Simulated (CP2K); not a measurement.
# GeSiNH5Cl2 (SMILES Cl[SiH](Cl)[NH][GeH3]) at PM3

Aim: the vertical singlet–triplet gap of GeSiNH5Cl2 at PM3, from 2 runs. 

The calculation is run with CP2K 2026.2.

3 further runs of the same task are left out: 3 set aside as unsound or not needed.

**1. The structure to begin with**

GeSiNH5Cl2 has 10 atoms, charge 0, and is taken as a singlet. As SMILES, `Cl[SiH](Cl)[NH][GeH3]`. The shape comes from a force field and isn't a relaxed structure. This is one conformer, not always the lowest.

Bond lengths: Cl1–Si2 2.123 Å, Si2–Cl3 2.025 Å, Si2–N4 1.780 Å, N4–Ge5 1.903 Å, Si2–H6 1.500 Å, N4–H7 1.022 Å, Ge5–H8 1.528 Å, Ge5–H9 1.545 Å, Ge5–H10 1.524 Å. Some angles: Cl1–Si2–Cl3 110.5°, Cl1–Si2–N4 110.1°, Cl3–Si2–N4 112.7°, Si2–N4–Ge5 108.4°, Cl1–Si2–H6 107.8°, Cl3–Si2–H6 107.4°, N4–Si2–H6 108.1°, Si2–N4–H7 110.0°, Ge5–N4–H7 107.2°, N4–Ge5–H8 108.6°.

**2. Energy and forces at PM3**

Input file molecule.pdb:

```
HETATM    1 Cl   MOL A   1      -1.986  -0.269   1.594  1.00  0.00          CL
HETATM    2 Si   MOL A   1      -0.564   1.105   0.820  1.00  0.00          SI
HETATM    3 Cl   MOL A   1       1.019   1.266   2.072  1.00  0.00          CL
HETATM    4 N    MOL A   1      -0.090   0.631  -0.829  1.00  0.00           N
HETATM    5 Ge   MOL A   1       0.738  -1.080  -0.748  1.00  0.00          GE
HETATM    6 H    MOL A   1      -1.219   2.452   0.748  1.00  0.00           H
HETATM    7 H    MOL A   1      -0.920   0.537  -1.417  1.00  0.00           H
HETATM    8 H    MOL A   1       1.162  -1.483  -2.160  1.00  0.00           H
HETATM    9 H    MOL A   1      -0.264  -2.114  -0.188  1.00  0.00           H
HETATM   10 H    MOL A   1       1.949  -0.985   0.172  1.00  0.00           H
END
```

Input file calc.inp:

```
&GLOBAL
    PROJECT calc
    RUN_TYPE ENERGY_FORCE
    PRINT_LEVEL MEDIUM
&END GLOBAL
&FORCE_EVAL
    METHOD QS
    &DFT
        CHARGE 0
        MULTIPLICITY 1
        &QS
            METHOD PM3
            EPS_DEFAULT 1.0E-10
            &SE
                &COULOMB
                    CUTOFF [angstrom] 50
                    RC_RANGE [angstrom] 0
                &END COULOMB
                &EXCHANGE
                    CUTOFF [angstrom] 50
                    RC_RANGE [angstrom] 0
                &END EXCHANGE
            &END SE
        &END QS
        &POISSON
            PERIODIC NONE
            POISSON_SOLVER ANALYTIC
        &END POISSON
        &SCF
            SCF_GUESS ATOMIC
            EPS_SCF 1.0E-07
            MAX_SCF 150
            ADDED_MOS 2
            &DIAGONALIZATION
                ALGORITHM STANDARD
            &END DIAGONALIZATION
            &MIXING
                METHOD DIRECT_P_MIXING
                ALPHA 0.4
            &END MIXING
        &END SCF
        &PRINT
            &MOMENTS
                PERIODIC F
                REFERENCE COM
                MAX_MOMENT 1
            &END MOMENTS
            &MO ON
                ENERGIES T
                OCCUPATION_NUMBERS T
                NDIGITS 6
                &EACH
                    QS_SCF 0
                &END EACH
                ADD_LAST NUMERIC
            &END MO
            &HIRSHFELD OFF
            &END HIRSHFELD
        &END PRINT
    &END DFT
    &SUBSYS
        &CELL
            ABC [angstrom] 15.9 16.6 16.2
            PERIODIC NONE
        &END CELL
        &TOPOLOGY
            COORD_FILE_NAME molecule.pdb
            COORD_FILE_FORMAT PDB
            CONN_FILE_FORMAT OFF
            &CENTER_COORDINATES
            &END CENTER_COORDINATES
        &END TOPOLOGY
    &END SUBSYS
    &PRINT
        &FORCES ON
        &END FORCES
    &END PRINT
&END FORCE_EVAL
```

On the command line:

```sh
$ OMP_NUM_THREADS=1 cp2k.psmp -i calc.inp > calc.out 2>&1
```

Output:

```text
CP2K| version string:                                       CP2K version 2026.2
[...]
 GLOBAL| Method name                                                        CP2K
[...]
 GLOBAL| Run type                                                   ENERGY_FORCE
[...]
                             - Atoms:                                         10
[...]
                             - Spherical basis functions:                     25
[...]
 Number of electrons:                                                         32
[...]
     1 P_Mix/Diag. 0.40E+00    0.0     0.76735453       -33.0674171256 -3.31E+01
[...]
    25 DIIS/Diag.  0.45E-07    0.0     0.00000002       -38.0601652417  0.00E+00
  *** SCF run converged in    25 steps ***
  Core-core repulsion energy [eV]:                           1922.90609125484502
  Core Hamiltonian energy [eV]:                             -1560.85488702745556
  Two-electron integral energy [eV]:                        -2795.44194052813918
  Electronic energy [eV]:                                   -2958.57585729152515
  Total energy [eV]:                                        -1035.66976603667990
  Atomic reference energy [eV]:                              1032.46658886381010
  Heat of formation [kcal/mol]:                               -73.86702626148607
[...]
 SE_DIPOLE| Moment [Debye]          0.19413501      -0.34593473       2.24325767
 SE_DIPOLE| Derivative [a.u.]       0.00000000       0.00000000       0.00000000
 ENERGY| Total FORCE_EVAL ( QS ) energy [hartree]            -38.060165241730118
 FORCES| Atomic forces [hartree/bohr]
 FORCES|   Atom     x               y               z               |f|
 FORCES|      1  3.12994244E-03  2.35224721E-03 -1.59473339E-04   3.91855055E-03
 FORCES|      2 -4.14823103E-03  6.62905927E-03 -1.46045475E-02   1.65663833E-02
 FORCES|      3  5.55083940E-03 -1.89163414E-03  4.37653526E-03   7.31738742E-03
 FORCES|      4 -1.93169762E-02 -2.28668508E-02  6.94188768E-03   3.07282970E-02
 FORCES|      5 -2.77102180E-03  4.03352115E-03 -7.58105778E-04   4.95202777E-03
 FORCES|      6 -1.81703804E-03 -1.17658970E-03  2.45034271E-03   3.26958254E-03
 FORCES|      7  1.56220305E-02  9.08856221E-03  2.95421306E-03   1.83133059E-02
 FORCES|      8 -1.11081124E-03  5.92076310E-04  6.12689311E-03   6.25486012E-03
 FORCES|      9  8.03726759E-03  4.81143566E-03 -4.09397886E-03   1.02229275E-02
 FORCES|     10 -3.17600165E-03 -1.57182715E-03 -3.23376635E-03   4.79738177E-03
 FORCES| Sum    -3.88578059E-16  8.81239526E-16 -5.34294831E-16
 FORCES| Total atomic force                                       1.10138412E-15
[...]
```

Wall time 0.28 s (1 thread of Arm Neoverse V1, shared host).

**3. The triplet at the same level**

molecule.pdb is that of step 2.

Input file job.inp:

```
&FORCE_EVAL
 METHOD QS
 &DFT
  CHARGE 0
  MULTIPLICITY 3
  UKS T
  ! Quickstep
  &QS
   METHOD PM3
   EPS_DEFAULT 1.0E-10
   &SE
    &COULOMB
     CUTOFF [angstrom] 50
     RC_RANGE [angstrom] 0
    &END COULOMB
    &EXCHANGE
     CUTOFF [angstrom] 50
     RC_RANGE [angstrom] 0
    &END EXCHANGE
   &END SE
  &END QS
  &POISSON
   PERIODIC NONE
   POISSON_SOLVER ANALYTIC
  &END POISSON
  ! SCF settings
  &SCF
   SCF_GUESS ATOMIC
   EPS_SCF 1.0E-07
   MAX_SCF 150
   ADDED_MOS 8
   &DIAGONALIZATION
    ALGORITHM STANDARD
   &END DIAGONALIZATION
   &MIXING
    METHOD DIRECT_P_MIXING
    ALPHA 0.4
   &END MIXING
  &END SCF
  ! extra output
  &PRINT
   &MOMENTS
    PERIODIC F
    REFERENCE COM
    MAX_MOMENT 1
   &END MOMENTS
   &MO ON
    ENERGIES T
    OCCUPATION_NUMBERS T
    NDIGITS 6
    &EACH
     QS_SCF 0
    &END EACH
    ADD_LAST NUMERIC
   &END MO
   &HIRSHFELD OFF
   &END HIRSHFELD
  &END PRINT
 &END DFT
 ! structure
 &SUBSYS
  &CELL
   ABC [angstrom] 15.9 16.6 16.2
   PERIODIC NONE
  &END CELL
  &TOPOLOGY
   COORD_FILE_NAME molecule.pdb
   COORD_FILE_FORMAT PDB
   CONN_FILE_FORMAT OFF
   &CENTER_COORDINATES
   &END CENTER_COORDINATES
  &END TOPOLOGY
 &END SUBSYS
 ! extra output
 &PRINT
  &FORCES ON
  &END FORCES
 &END PRINT
&END FORCE_EVAL
&GLOBAL
 PROJECT job
 RUN_TYPE ENERGY_FORCE
 PRINT_LEVEL MEDIUM
&END GLOBAL
```

On the command line:

```sh
$ OMP_NUM_THREADS=1 cp2k.psmp -i job.inp -o job.out
```

Output:

```text
CP2K| version string:                                       CP2K version 2026.2
[...]
 GLOBAL| Method name                                                        CP2K
[...]
 GLOBAL| Run type                                                   ENERGY_FORCE
[...]
                             - Atoms:                                         10
[...]
                             - Spherical basis functions:                     25
[...]
 Number of electrons:                                                         17
[...]
     1 P_Mix/Diag. 0.40E+00    0.0     0.45970998       -33.0674171256 -3.31E+01
[...]
    68 DIIS/Diag.  0.10E-06    0.0     0.00000010       -37.9760656481 -1.42E-13
  *** SCF run converged in    68 steps ***
  Core-core repulsion energy [eV]:                           1922.90609125484502
  Core Hamiltonian energy [eV]:                             -1547.89535145146988
  Two-electron integral energy [eV]:                        -2816.78407903390098
  Electronic energy [eV]:                                   -2956.28739096842037
  Total energy [eV]:                                        -1033.38129971357557
  Atomic reference energy [eV]:                              1032.46658886381010
  Heat of formation [kcal/mol]:                               -21.09373497462670
[...]
 SE_DIPOLE| Moment [Debye]          1.82573562      -2.96438003       1.88311755
 SE_DIPOLE| Derivative [a.u.]       0.00000000       0.00000000       0.00000000
 ENERGY| Total FORCE_EVAL ( QS ) energy [hartree]            -37.976065648149614
 FORCES| Atomic forces [hartree/bohr]
 FORCES|   Atom     x               y               z               |f|
 FORCES|      1  4.48514445E-03  4.18652827E-03 -3.45366658E-03   7.04069262E-03
 FORCES|      2 -1.55869224E-03  1.66070348E-02 -1.97680677E-03   1.67967525E-02
 FORCES|      3  5.18356723E-03 -5.64587179E-04  5.25796558E-03   7.40502059E-03
 FORCES|      4 -4.98953784E-02 -3.24478817E-02  8.87401030E-03   6.01760905E-02
 FORCES|      5  2.59752766E-02 -2.33440490E-02 -4.52615326E-03   3.52157022E-02
 FORCES|      6 -1.52127007E-03 -9.30168040E-04  3.63624254E-03   4.04990555E-03
 FORCES|      7  2.09558363E-02  2.05070988E-02 -6.31242366E-03   2.99922468E-02
 FORCES|      8 -3.22233718E-03  3.07791647E-03  6.87289561E-03   8.19107568E-03
 FORCES|      9  5.16523531E-03  1.24154327E-02 -4.74819213E-03   1.42607136E-02
 FORCES|     10 -5.56738203E-03  4.92674887E-04 -3.62387164E-03   6.66114981E-03
 FORCES| Sum    -4.40619763E-16 -1.66533454E-16 -1.73472348E-16
 FORCES| Total atomic force                                       5.01967949E-16
[...]
```

It took 0.42 s on 1 thread of Arm Neoverse V1, shared host.

**4. Summary of results**

At PM3:

| quantity | value |
| --- | --- |
| singlet: total energy | -38.06017 Eh |
| singlet: dipole moment | 2.28 D |
| singlet: HOMO energy | -9.84 eV |
| singlet: LUMO energy | -0.87 eV |
| singlet: HOMO–LUMO gap | 8.97 eV |
| singlet: heat of formation at this unrelaxed shape | -73.9 kcal/mol |
| singlet: largest force on an atom | 1.580 eV/Å |
| triplet: total energy | -37.97607 Eh |
| triplet: dipole moment | 3.96 D |
| triplet: HOMO energy (highest over α and β) | -7.20 eV |
| triplet: LUMO energy (lowest over α and β) | -2.55 eV |
| triplet: heat of formation at this unrelaxed shape | -21.1 kcal/mol |
| triplet: largest force on an atom | 3.094 eV/Å |
| vertical energy of the triplet above the singlet | 2.288 eV |

At this shape the triplet lies 2.29 eV (53 kcal/mol) above the singlet. The largest force (singlet) is 1.58 eV/Å: the shape isn't a stationary point for this species at this level.
